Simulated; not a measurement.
A first try at a ranking of structure types by relaxed energy of Ta3Re on several prototypes, using the program's Python interface.

The script, `ta3re_prototypes.py`:
```python
"""Relaxed energies of Ta3Re in several structure types."""

import csv
import warnings

import dft as az
import numpy as np
import spglib


def fe3al(a_site, b_site, a):
    return (
        az.Lattice.fcc(a)
        .space_group(225)
        .atom(a_site, (0, 0, 0))
        .atom(b_site, (0.5, 0.5, 0.5))
        .atom(b_site, (0.25, 0.25, 0.25))
        .primitive()
    )


def reo3(first, second, a):
    return (
        az.Lattice.cubic(a)
        .space_group(221)
        .atom(first, (0, 0, 0))
        .atom(second, (0.5, 0, 0))
    )


def cu3au(first, second, a):
    return (
        az.Lattice.cubic(a)
        .space_group(221)
        .atom(first, (0, 0, 0))
        .atom(second, (0, 0.5, 0.5))
    )


def compute(name, crystal, relax=True):
    calc = (
        crystal.calculation()
        .functional(az.Functional.PBESOL)
        .basis(60)
        .kpoints(spacing=0.33)
        .occupations("fermi_dirac", width=0.05)
        .scf(max_iterations=60)
        .stress()
        .band_table()
    )
    if relax:
        calc = calc.relax(force_tolerance=0.01, max_steps=30, cell=True)
    return calc.run(threads=1)

def bulk_modulus(name, outcome, step=0.01):
    # B = -V dP/dV from the pressures of two uniformly scaled cells, atoms held at their fractions
    pressure = []
    for factor in (1 - step, 1.0, 1 + step):
        cell = az.Crystal(lattice=az.Lattice.of(outcome.lattice.cell_ang * factor ** (1 / 3)))
        for site in outcome.report["lattice"]["sites"]:
            cell = cell.atom(site["symbol"], site["position_frac"])
        pressure.append(np.trace(compute(name, cell, relax=False).report["stress_gpa"]) / 3)
    slope, bend = (pressure[0] - pressure[2]) / (2 * step), abs(pressure[0] + pressure[2] - 2 * pressure[1])
    # a jump of mesh or basis between the cells shows as a kink: no modulus then
    return float(slope) if bend < 12 * step**2 * abs(slope) + 0.15 and abs(pressure[1]) < 1.5 else float("nan")

def relaxed_twice(name, crystal):
    # the second pass draws mesh and plane waves anew for the relaxed cell
    first = compute(name, crystal)
    again = az.Crystal(lattice=az.Lattice.of(first.lattice.cell_ang))
    for site in first.report["lattice"]["sites"]:
        again = again.atom(site["symbol"], site["position_frac"])
    return compute(name, again)


def space_group(outcome):
    sites = outcome.report["lattice"]["sites"]
    kinds = sorted({site["symbol"] for site in sites})
    cell = (outcome.lattice.cell_ang, [site["position_frac"] for site in sites], [kinds.index(site["symbol"]) for site in sites])
    return spglib.get_spacegroup(cell, symprec=0.01)


def pressure_gpa(outcome):
    return float(np.trace(outcome.report["stress_gpa"]) / 3)

# a is a first guess in angstrom
warnings.simplefilter("ignore", az.DeckWarning)

phases = {}
phases["Fe3Al"] = fe3al("Re", "Ta", 6.48)
phases["ReO3"] = reo3("Re", "Ta", 4.45)
phases["Cu3Au"] = cu3au("Re", "Ta", 4.08)

done = {}
for name, crystal in phases.items():
    try:
        done[name] = relaxed_twice(name, crystal)
    except az.NonConvergedError as error:
        print(name, "did not converge:", str(error)[:120])

energy = {name: o.report["energy_sigma0_ev"] / len(o.lattice.sites) for name, o in done.items()}
lowest = min(energy.values())
rows = [(name, len(o.lattice.sites), 1000 * (energy[name] - lowest), space_group(o), pressure_gpa(o), bulk_modulus(name, o)) for name, o in done.items()]
rows.sort(key=lambda row: row[2])
with open("prototypes.csv", "w", newline="") as handle:
    writer = csv.writer(handle)
    writer.writerow(["phase", "atoms", "dE (meV/atom)", "space group", "P (GPa)", "B (GPa)"])
    writer.writerows([round(v, 4) if isinstance(v, float) else v for v in row] for row in rows)
print(open("prototypes.csv").read())
```

```console
$ python ta3re_prototypes.py
Traceback (most recent call last):
  File "ta3re_prototypes.py", line 97, in <module>
    done[name] = relaxed_twice(name, crystal)
                 ~~~~~~~~~~~~~^^^^^^^^^^^^^^^
  File "ta3re_prototypes.py", line 69, in relaxed_twice
    first = compute(name, crystal)
  File "ta3re_prototypes.py", line 53, in compute
    return calc.run(threads=1)
           ~~~~~~~~^^^^^^^^^^^
  ...
dft.StepError: n_bands = 33 exceeds the smallest per-k basis n_pw = 22 on this cell (volume 23.913 Å³); raise `basis.ecutwfc`, or lower `scf.n_extra_bands` until the run solves fewer than 22 bands, so that the eigensolver has room, keeping enough bands for the occupied states — the relaxation's steps converged, and the SCF that follows them selects its plane waves again on the cell that they reached, which has fewer than the deck's; a deck that raises the cutoff must drop `checkpoint.read` where its state is then refused
The last result that the run could keep is in <dir> where next_state_free_energy_ev on a file's second line is a number, the run has left its state, where lower_state_in_no_save there is true it has gone on to a lower one that no save has, where lower_state_not_kept there is true it has shown a lower one that it does not keep, where withdrawn there is true it has taken that telling back, where relaxation_convergence_pending there is true the relaxation had not been seen to end on it, where checkpoint_pending there is true a resume need not go on from it, and where ended_on there is non_converged, with further_exchange_loops ahead (goes_on_to, as later_telling there has it, where it stands), the run gives no result, that one neither; one whose goes_on_to is unconverged_end is of a structure not shown to be relaxed.
$ echo $?
1
```
(Library frames cut from the traceback.)

Find the fault and give the corrected script.

The fault: the plane-wave cutoff is far below what the potentials need. The change:

`ta3re_prototypes.py`
```python
"""Relaxed energies of Ta3Re in several structure types."""

import csv
import warnings

import dft as az
import numpy as np
import spglib


def fe3al(a_site, b_site, a):
    return (
        az.Lattice.fcc(a)
        .space_group(225)
        .atom(a_site, (0, 0, 0))
        .atom(b_site, (0.5, 0.5, 0.5))
        .atom(b_site, (0.25, 0.25, 0.25))
        .primitive()
    )


def reo3(first, second, a):
    return (
        az.Lattice.cubic(a)
        .space_group(221)
        .atom(first, (0, 0, 0))
        .atom(second, (0.5, 0, 0))
    )


def cu3au(first, second, a):
    return (
        az.Lattice.cubic(a)
        .space_group(221)
        .atom(first, (0, 0, 0))
        .atom(second, (0, 0.5, 0.5))
    )


def compute(name, crystal, relax=True):
    calc = (
        crystal.calculation()
        .functional(az.Functional.PBESOL)
        .basis(35 * az.Ry)
        .scf(max_iterations=60)
        .kpoints(spacing=0.33)
        .occupations("fermi_dirac", width=0.05)
        .stress()
        .band_table()
    )
    if relax:
        calc = calc.relax(force_tolerance=0.01, max_steps=30, cell=True)
    return calc.run(threads=1)

def bulk_modulus(name, outcome, step=0.01):
    # B = -V dP/dV from the pressures of two uniformly scaled cells, atoms held at their fractions
    pressure = []
    for factor in (1 - step, 1.0, 1 + step):
        cell = az.Crystal(lattice=az.Lattice.of(outcome.lattice.cell_ang * factor ** (1 / 3)))
        for site in outcome.report["lattice"]["sites"]:
            cell = cell.atom(site["symbol"], site["position_frac"])
        pressure.append(np.trace(compute(name, cell, relax=False).report["stress_gpa"]) / 3)
    slope, bend = (pressure[0] - pressure[2]) / (2 * step), abs(pressure[0] + pressure[2] - 2 * pressure[1])
    # a jump of mesh or basis between the cells shows as a kink: no modulus then
    return float(slope) if bend < 12 * step**2 * abs(slope) + 0.15 and abs(pressure[1]) < 1.5 else float("nan")

def relaxed_twice(name, crystal):
    # the second pass draws mesh and plane waves anew for the relaxed cell
    first = compute(name, crystal)
    again = az.Crystal(lattice=az.Lattice.of(first.lattice.cell_ang))
    for site in first.report["lattice"]["sites"]:
        again = again.atom(site["symbol"], site["position_frac"])
    return compute(name, again)


def space_group(outcome):
    sites = outcome.report["lattice"]["sites"]
    kinds = sorted({site["symbol"] for site in sites})
    cell = (outcome.lattice.cell_ang, [site["position_frac"] for site in sites], [kinds.index(site["symbol"]) for site in sites])
    return spglib.get_spacegroup(cell, symprec=0.01)


def pressure_gpa(outcome):
    return float(np.trace(outcome.report["stress_gpa"]) / 3)

# a is a first guess in angstrom
warnings.simplefilter("ignore", az.DeckWarning)

phases = {}
phases["Fe3Al"] = fe3al("Re", "Ta", 6.48)
phases["ReO3"] = reo3("Re", "Ta", 4.45)
phases["Cu3Au"] = cu3au("Re", "Ta", 4.08)

done = {}
for name, crystal in phases.items():
    try:
        done[name] = relaxed_twice(name, crystal)
    except az.NonConvergedError as error:
        print(name, "did not converge:", str(error)[:120])

energy = {name: o.report["energy_sigma0_ev"] / len(o.lattice.sites) for name, o in done.items()}
lowest = min(energy.values())
rows = [(name, len(o.lattice.sites), 1000 * (energy[name] - lowest), space_group(o), pressure_gpa(o), bulk_modulus(name, o)) for name, o in done.items()]
rows.sort(key=lambda row: row[2])
with open("prototypes.csv", "w", newline="") as handle:
    writer = csv.writer(handle)
    writer.writerow(["phase", "atoms", "dE (meV/atom)", "space group", "P (GPa)", "B (GPa)"])
    writer.writerows([round(v, 4) if isinstance(v, float) else v for v in row] for row in rows)
print(open("prototypes.csv").read())
```

After the fix:

Running `python ta3re_prototypes.py` prints:
```text
phase,atoms,dE (meV/atom),space group,P (GPa),B (GPa)
Fe3Al,4,0.0,Fm-3m (225),-0.0074,259.4615
Cu3Au,4,453.1783,Pm-3m (221),-0.0025,236.6088
ReO3,4,2423.7318,Pm-3m (221),-0.0048,115.8718
```

For the metals among these phases the mesh is modest: differences between phases can be off by up to 40 meV an atom. Pressure is positive in compression. Spin-orbit coupling, which matters for elements this heavy, is left out. The cells are built on prototypes, so most aren't the phase found in nature. Rows bear the name of their start, and a relaxation keeps or raises the symmetry. Differences under about 40 meV an atom lie within the error of mesh and functional. Timing: 84 s on 1 thread of Arm Neoverse V1, on a shared host, peak memory 0.49 GiB.

(Lines on the test bed's own set-up are left out of the output.)
